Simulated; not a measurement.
**C2H4AlCl (SMILES C=[CH][AlH][Cl]) at RPA@PBE/def2-SVP**

What is the electronic atomisation energy of C2H4AlCl at RPA@PBE/def2-SVP? 

Program for the calculation: unnamed code.

55 further runs of the same task are left out: 55 set aside as unsound or not needed. Runs told in other sessions of the task aren't counted.

## 1. The system as given

The species is C2H4AlCl (8 atoms), meant as a singlet with charge 0. SMILES: `C=[CH][AlH][Cl]`. The shape is that of a PBE0-D4/def2-TZVP optimisation. This is one conformer, not always the lowest.

Bond lengths: C1–C2 1.335 Å, C2–Al3 1.929 Å, Al3–Cl4 2.104 Å, C1–H5 1.088 Å, C1–H6 1.088 Å, C2–H7 1.090 Å, Al3–H8 1.576 Å. Angles: C1–C2–Al3 121.5°, C2–Al3–Cl4 116.6°, C1–C2–H7 117.1°, Al3–C2–H7 121.4°, C2–C1–H5 121.8°, C2–C1–H6 122.6°, C2–Al3–H8 125.7°, Cl4–Al3–H8 117.6°, H5–C1–H6 115.6°.

## 2. The energy at RPA@PBE/def2-SVP

run.yaml reads:

```yaml
crystal:
  periodic: [false, false, false]
  atoms:
    - {symbol: C, position_ang: [-0.360500, 1.303800, -0.310600]}
    - {symbol: C, position_ang: [0.455600, 0.478900, 0.350300]}
    - {symbol: Al, position_ang: [0.279600, -1.437300, 0.212700]}
    - {symbol: Cl, position_ang: [-1.264200, -2.156100, -1.022900]}
    - {symbol: H, position_ang: [-1.156200, 0.930300, -0.951000]}
    - {symbol: H, position_ang: [-0.276800, 2.387000, -0.246600]}
    - {symbol: H, position_ang: [1.226800, 0.936000, 0.970800]}
    - {symbol: H, position_ang: [1.187800, -2.499800, 0.941600]}
basis:
  gaussian:
    orbitals: def2-SVP
hamiltonian:
  xc: {name: PBE}
correlation:
  method: rpa
  frozen_orbitals: {Al: 5, C: 1, Cl: 5, H: 0}
accuracy: high
```

The run is started by

```sh
$ dft run run.yaml --threads 1 --pin off --max-ram 3480MiB --events-out events.jsonl --progress --plain --runs-dir runs
```

Standard output:

```text
Warning: RAYON_NUM_THREADS=1 ignored (pool sized by the plan → 1); use --threads N
Functional definition: PBE
  name "PBE"
  parameter kappa = 0.804
  parameter beta = 0.06672455060314922
  exchange = pbe_x(kappa = kappa, mu = beta*pi^2/3)
  correlation = pbe_c(beta = beta)
1846 factors; integrals over basis functions are off by at most 6.7e-9 eV
mean field evaluation 1: about -21232.6371 eV, gradient 5.2e1 eV
mean field evaluation 2: about -21232.6253 eV, gradient 5.2e1 eV
mean field evaluation 4: about -21239.5467 eV, gradient 1.4e1 eV
mean field evaluation 8: about -21240.2765 eV, gradient 2.7e-1 eV
mean field evaluation 16: about -21240.2751 eV, gradient 1.5e-5 eV
mean field -21240.27510290 eV, -780.5657128561 hartree, gradient 1.5e-8 eV, S^2 0.000000; 0 other end points of the search recorded, 0 dependent functions left out
12 core orbitals not correlated: weight in the atoms' cores, before any rotation towards them, 1.000 or more for the frozen orbitals, at most 0.000 for the correlated occupied ones
reference -21203.79983930 eV, -779.2252716424 hartree; 11, 11 occupied and 61, 61 virtual orbitals, 1846 factors
Total energy: -21224.81721799 eV, -779.9976460632 hartree
```

Wall time 16 s (1 thread of Arm Neoverse N1, shared host); peak memory 0.28 GiB.

## 3. The Al atom

run.yaml reads:

```yaml
basis:
  gaussian:
    orbitals: def2-SVP
crystal:
  periodic: [false, false, false]
  atoms:
    - {symbol: Al, position_ang: [0.000000, 0.000000, 0.000000]}
magnetization:
  spin_polarized: true
  initial_magnetization: 1
hamiltonian:
  xc: {name: PBE}
correlation:
  method: rpa
  frozen_orbitals: {Al: 5}
accuracy: high
```

Run the same way, it converges to -241.86909 Eh (log not shown).

## 4. The C atom

job.yaml reads:

```yaml
crystal:
  periodic: [false, false, false]
  atoms:
    - symbol: C
      position_ang: [0.000000, 0.000000, 0.000000]
basis:
  gaussian:
    orbitals: def2-SVP
total_charge: 0
magnetization:
  spin_polarized: true
  initial_magnetization: 2
hamiltonian:
  xc: {name: PBE}
correlation:
  method: rpa
  frozen_orbitals: {C: 1}
accuracy: high
```

Run the same way, it converges to -37.77381 Eh (log not shown).

## 5. The Cl atom, same level

job.yaml reads:

```yaml
crystal:
  periodic: [false, false, false]
  atoms:
    - {symbol: Cl, position_ang: [0.000000, 0.000000, 0.000000]}
basis:
  gaussian: {orbitals: def2-SVP}
magnetization: {spin_polarized: true, initial_magnetization: 1}
hamiltonian: {xc: {name: PBE}}
correlation: {method: rpa, frozen_orbitals: {Cl: 5}}
accuracy: high
```

The run is started by

```sh
$ dft run job.yaml --threads 1 --pin off --max-ram 3480MiB --events-out events.jsonl --progress --plain --runs-dir runs
```

Standard output, cut to the lines that bear on the results:

```text
Warning: RAYON_NUM_THREADS=1 ignored (pool sized by the plan → 1); use --threads N
[... 2 set-up lines as earlier in the session ...]
[...]
134 factors; integrals over basis functions are off by at most 2.6e-9 eV
[...]
mean field -12511.71429011 eV, -459.7970194169 hartree, gradient 5.6e-9 eV, S^2 0.751591; 5 other end points of the search recorded, 0 dependent functions left out
5 core orbitals not correlated: weight in the atoms' cores, before any rotation towards them, 1.000 or more for the frozen orbitals, at most 0.000 for the correlated occupied ones
reference -12498.57704902 eV, -459.3142347118 hartree; 4, 3 occupied and 9, 10 virtual orbitals, 134 factors
Total energy: -12504.08343038 eV, -459.5165904945 hartree
```

Run time: 2.3 s. Hardware: 1 thread of Arm Neoverse N1, shared host.

## 6. The H atom

job.yaml reads:

```yaml
crystal:
  periodic: [false, false, false]
  atoms:
    - {symbol: H, position_ang: [0.000000, 0.000000, 0.000000]}
basis:
  gaussian:
    orbitals: def2-SVP
magnetization:
  spin_polarized: true
  initial_magnetization: 1
hamiltonian:
  xc: pbe
correlation:
  method: rpa
  frozen_orbitals: {H: 0}
accuracy: high
```

Run the same way, it converges to -0.51231 Eh (log not shown).

## 7. Results

At RPA@PBE/def2-SVP, 12 core orbitals frozen:

```
                                  quantity          value
                    molecule: total energy  -779.99765 Eh
molecule: RPA correlation energy (valence)     -772.4 mEh
                     Al atom: total energy  -241.86909 Eh
 Al atom: RPA correlation energy (valence)      -83.4 mEh
Al atom: ⟨S²⟩ of the reference determinant          0.753
                      C atom: total energy   -37.77381 Eh
  C atom: RPA correlation energy (valence)     -130.5 mEh
 C atom: ⟨S²⟩ of the reference determinant          2.002
                     Cl atom: total energy  -459.51659 Eh
 Cl atom: RPA correlation energy (valence)     -202.4 mEh
Cl atom: ⟨S²⟩ of the reference determinant          0.752
                      H atom: total energy    -0.51231 Eh
            H atom: RPA correlation energy      -13.0 mEh
 H atom: ⟨S²⟩ of the reference determinant          0.750
             electronic atomisation energy      27.622 eV
```

In words: Taking the molecule apart into free atoms costs 27.62 eV (637 kcal/mol), before zero-point energy and without spin-orbit coupling.
